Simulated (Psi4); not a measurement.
**GaH2O (SMILES [O][GaH2]) at U-wB97X-D/aug-cc-pVDZ (sweep point 4)**

Aim: the vertical ionisation energy of GaH2O at U-wB97X-D/aug-cc-pVDZ (sweep point 4), from 2 runs. 

Program for the calculation: Psi4 1.11.

4 further runs of the same task are left out: 4 set aside as unsound or not needed.

**1. The structure to begin with**

GaH2O: 4 atoms, total charge 0, spin state doublet. SMILES: `[O][GaH2]`. The coordinates come from a PBE0-D4/def2-TZVP relaxation.

Bond lengths: O1–Ga2 1.794 Å, Ga2–H3 1.556 Å, Ga2–H4 1.556 Å. Angles: O1–Ga2–H3 114.9°, O1–Ga2–H4 114.9°, H3–Ga2–H4 130.2°.

**2. A single-point energy at U-wB97X-D/aug-cc-pVDZ (sweep point 4)**

File calc.py:

```python
import psi4

psi4.set_memory('1600 MB')
psi4.set_num_threads(1)
psi4.set_output_file('psi4.out', False)

molecule = psi4.geometry("""
0 2
O     -0.885700    -0.494600     1.322100
Ga     0.078800     0.019500    -0.100900
H     -0.675200    -0.040800    -1.460300
H      1.537600     0.455600     0.218700
symmetry c1
""")

options = {'reference': 'uks', 'puream': True, 'scf_type': 'pk', 'dft_radial_points': 50, 'dft_spherical_points': 194, 'maxiter': 150}
psi4.set_options(options)

e_tot = psi4.energy('wb97x-d/aug-cc-pVDZ')
print('E =', round(e_tot, 9))
```

On the command line:

```bash
$ python calc.py
```

psi4.out:

```text
[...]
  Running in c1 symmetry.
[...]
  Nuclear repulsion =   97.412422056959187
[...]
  Multiplicity = 2
[...]
  Nalpha       = 21
  Nbeta        = 20
[...]
    Number of basis functions: 77
[...]
   @UKS iter   1: -2000.48873606105485   -3.56805e+00   1.48977e-02 DIIS/ADIIS
[...]
   @UKS iter  10: -2001.22182469220729   -2.13963e-08   4.01917e-07 DIIS
[...]
   @S^2 Observed:                7.555794730E-01
[...]
    Orbital Energies [Eh]
    ---------------------
    Alpha Occupied:
       1A   -372.872117     2A    -46.148039     3A    -40.882481
       4A    -40.878933     5A    -40.878905     6A    -19.317631
       7A     -5.659425     8A     -3.939805     9A     -3.931023
      10A     -3.929484    11A     -1.077462    12A     -0.971985
      13A     -0.970222    14A     -0.967954    15A     -0.965980
      16A     -0.950392    17A     -0.556517    18A     -0.493005
      19A     -0.436249    20A     -0.423763    21A     -0.403569
    Alpha Virtual:
      22A      0.000756    23A      0.032785    24A      0.035460
      25A      0.053291    26A      0.054164    27A      0.063263
[...]
  @UKS Final Energy: -2001.22182469220729
   => Energetics <=
    Nuclear Repulsion Energy =             97.4124220569591870
    One-Electron Energy =               -2981.6652688529575244
    Two-Electron Energy =                 945.5591196486052468
    DFT Exchange-Correlation Energy =     -62.5276775171456975
    Empirical Dispersion Energy =          -0.0004200276685265
    VV10 Nonlocal Energy =                  0.0000000000000000
    Total Energy =                      -2001.2218246922072922
[...]
 Multipole Moments:
 ------------------------------------------------------------------------------------
     Multipole            Electronic (a.u.)      Nuclear  (a.u.)        Total (a.u.)
 ------------------------------------------------------------------------------------
 L = 1.  Multiply by 2.5417464519 to convert [e a0] to [Debye]
 Dipole X            :          0.5867649           -0.1334359            0.4533290
 Dipole Y            :          0.3125879           -0.0709995            0.2415884
 Dipole Z            :         -0.8657749            0.1969126           -0.6688623
 Magnitude           :                                                    0.8433557
[...]
```

On the terminal:

```text
E = -2001.221824692
```

It took 27 s on 1 thread of Intel Xeon Platinum 8259CL at 2.50GHz (Skylake/Cascade Lake), shared host; peak memory 0.58 GiB.

**3. The singlet cation, same level**

File gah2o.py:

```python
import psi4

psi4.set_memory(1600000000)
psi4.set_num_threads(1)
psi4.set_output_file('run.log', False)

mol = psi4.geometry("""
1 1
O     -0.885700    -0.494600     1.322100
Ga     0.078800     0.019500    -0.100900
H     -0.675200    -0.040800    -1.460300
H      1.537600     0.455600     0.218700
symmetry c1
""")

psi4.set_options(dict(basis='aug-cc-pVDZ', puream=True, scf_type='pk', dft_radial_points=50, dft_spherical_points=194))

E = psi4.energy('wb97x-d')
print(f'total energy {E:.8f} hartree = {E * 27.211386:.5f} eV')
for k, v in sorted(psi4.core.scalar_variables().items()):
    print(f'{k:45s} {v:18.10f}')
```

On the command line:

```bash
$ python gah2o.py
```

run.log:

```text
[...]
  Running in c1 symmetry.
[...]
  Nuclear repulsion =   97.412422056959187
[...]
  Multiplicity = 1
[...]
  Nalpha       = 20
  Nbeta        = 20
[...]
    Number of basis functions: 77
[...]
   @RKS iter   1: -1999.93825830013225   -3.01757e+00   1.66812e-02 ADIIS/DIIS
[...]
   @RKS iter   9: -2000.76712174499357   -6.20478e-07   8.73648e-07 DIIS
[...]
    Orbital Energies [Eh]
    ---------------------
    Doubly Occupied:
       1A   -373.167514     2A    -46.442471     3A    -41.176308
       4A    -41.173931     5A    -41.173867     6A    -19.656227
       7A     -5.950974     8A     -4.228963     9A     -4.222776
      10A     -4.222502    11A     -1.354243    12A     -1.262158
      13A     -1.259328    14A     -1.258235    15A     -1.256575
      16A     -1.238569    17A     -0.830050    18A     -0.716898
      19A     -0.709809    20A     -0.700367
[...]
  @RKS Final Energy: -2000.76712174499357
   => Energetics <=
    Nuclear Repulsion Energy =             97.4124220569591870
    One-Electron Energy =               -2969.5462848078136631
    Two-Electron Energy =                 933.6734200764119578
    DFT Exchange-Correlation Energy =     -62.3062590428827292
    Empirical Dispersion Energy =          -0.0004200276685265
    VV10 Nonlocal Energy =                  0.0000000000000000
    Total Energy =                      -2000.7671217449935739
[...]
 Multipole Moments:
 ------------------------------------------------------------------------------------
     Multipole            Electronic (a.u.)      Nuclear  (a.u.)        Total (a.u.)
 ------------------------------------------------------------------------------------
 L = 1.  Multiply by 2.5417464519 to convert [e a0] to [Debye]
 Dipole X            :          0.6348519           -0.1334359            0.5014160
 Dipole Y            :          0.3382414           -0.0709995            0.2672419
 Dipole Z            :         -0.9365849            0.1969126           -0.7396723
 Magnitude           :                                                    0.9327118
[...]
```

The script printed:

```text
total energy -2000.76712174 hartree = -54443.64645 eV
CURRENT ENERGY                                  -2000.7671217450
CURRENT REFERENCE ENERGY                        -2000.7671217450
DD SOLVATION ENERGY                                 0.0000000000
DFT FUNCTIONAL TOTAL ENERGY                     -2000.7667017173
DFT TOTAL ENERGY                                -2000.7671217450
DFT VV10 ENERGY                                     0.0000000000
DFT XC ENERGY                                     -62.3062590429
DISPERSION CORRECTION ENERGY                       -0.0004200277
GRID ELECTRONS ALPHA                               19.9999861053
GRID ELECTRONS BETA                                19.9999861053
GRID ELECTRONS TOTAL                               39.9999722106
NUCLEAR REPULSION ENERGY                           97.4124220570
ONE-ELECTRON ENERGY                             -2969.5462848078
PCM POLARIZATION ENERGY                             0.0000000000
PE ENERGY                                           0.0000000000
SCF ITERATION ENERGY                            -2000.7671217450
SCF ITERATIONS                                      9.0000000000
SCF TOTAL ENERGY                                -2000.7671217450
TWO-ELECTRON ENERGY                               933.6734200764
WB97X-D DISPERSION CORRECTION ENERGY               -0.0004200277
XC GRID RADIAL POINTS                              50.0000000000
XC GRID SPHERICAL POINTS                          194.0000000000
XC GRID TOTAL POINTS                            38517.0000000000
```

Wall time 27 s (1 thread of Intel Xeon Platinum 8259CL at 2.50GHz (Skylake/Cascade Lake), shared host); peak memory 0.58 GiB.

**4. Results**

Level: U-wB97X-D/aug-cc-pVDZ (sweep point 4).

| quantity | value |
| --- | --- |
| doublet GaH2O: total energy | -2001.22182 Eh |
| doublet GaH2O: dipole moment | 2.14 D |
| doublet GaH2O: HOMO energy (highest over α and β) | -10.71 eV |
| doublet GaH2O: LUMO energy (lowest over α and β) | -2.11 eV |
| doublet GaH2O: dispersion energy | -1.10 kJ/mol |
| doublet GaH2O: ⟨S²⟩ | 0.756 |
| singlet cation: total energy | -2000.76712 Eh |
| singlet cation: HOMO energy | -19.06 eV |
| singlet cation: LUMO energy | -12.52 eV |
| singlet cation: HOMO–LUMO gap | 6.54 eV |
| singlet cation: dispersion energy | -1.10 kJ/mol |
| vertical ionisation energy (to the singlet cation) | 12.373 eV |

What this shows: The vertical ionisation energy comes to 12.37 eV (285 kcal/mol). Only the singlet of the ionised species was computed; a triplet could lie lower.
